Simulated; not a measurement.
# Ta: the cost of one run

Method: DFT PBE, scalar-relativistic, plane waves, PAW.

### 1 Starting point

The structure is trigonal, space group R-3m (No. 166). Conventional cell: a = 3.169 Å, b = 3.169 Å, c = 6.138 Å, α = 90.00°, β = 90.00°, γ = 120.00°. Ta (site symmetry -3m) is surrounded by 6 Ta at 2.74 Å.

Structure file:

```cif
data_structure
_symmetry_space_group_name_H-M 'P 1'
_symmetry_Int_Tables_number 1
_cell_length_a 2.7445
_cell_length_b 2.7445
_cell_length_c 2.7445
_cell_angle_alpha 70.517
_cell_angle_beta 70.517
_cell_angle_gamma 70.517
_cell_volume 17.79
loop_
_atom_site_label
_atom_site_type_symbol
_atom_site_fract_x
_atom_site_fract_y
_atom_site_fract_z
_atom_site_occupancy
Ta1 Ta 0.00000 0.00000 0.00000 1
```

This is candidate A: alpha-mercury type (R-3m, No. 166).

(A quick probe on a coarse mesh, which set the mesh and smearing, is not shown.)

### 3 Coarse relaxation (candidate A)

Input file input.yaml:

```yaml
crystal:
  lattice:
    - [1.5842917394, 0.9146912623, 2.0458420893]
    - [-1.5842917394, 0.9146912623, 2.0458420893]
    - [0.0, -1.8293825244, 2.0458420893]
  atoms:
    - { symbol: Ta, position: [0.0, 0.0, 0.0] }
basis:
  ecutwfc: 420
kpoints:
  mp_grid: { grid: [6, 6, 6] }
hamiltonian:
  xc: pbe
scf:
  occupations: { method: gaussian, width: 0.1 }
  lower_state_search: "off"
output:
  forces: true
  stress: true
  eigenvalues: true
relax:
  adjacent_minimum: "off"
  f_tol: 0.04
  max_steps: 70
  cell: { stress_tol: 0.4 }
```

Q: Estimate wall time and peak memory on 1 thread of an x86-64 CPU, shared host.

About 5 s, with a peak of 0.31 GiB.
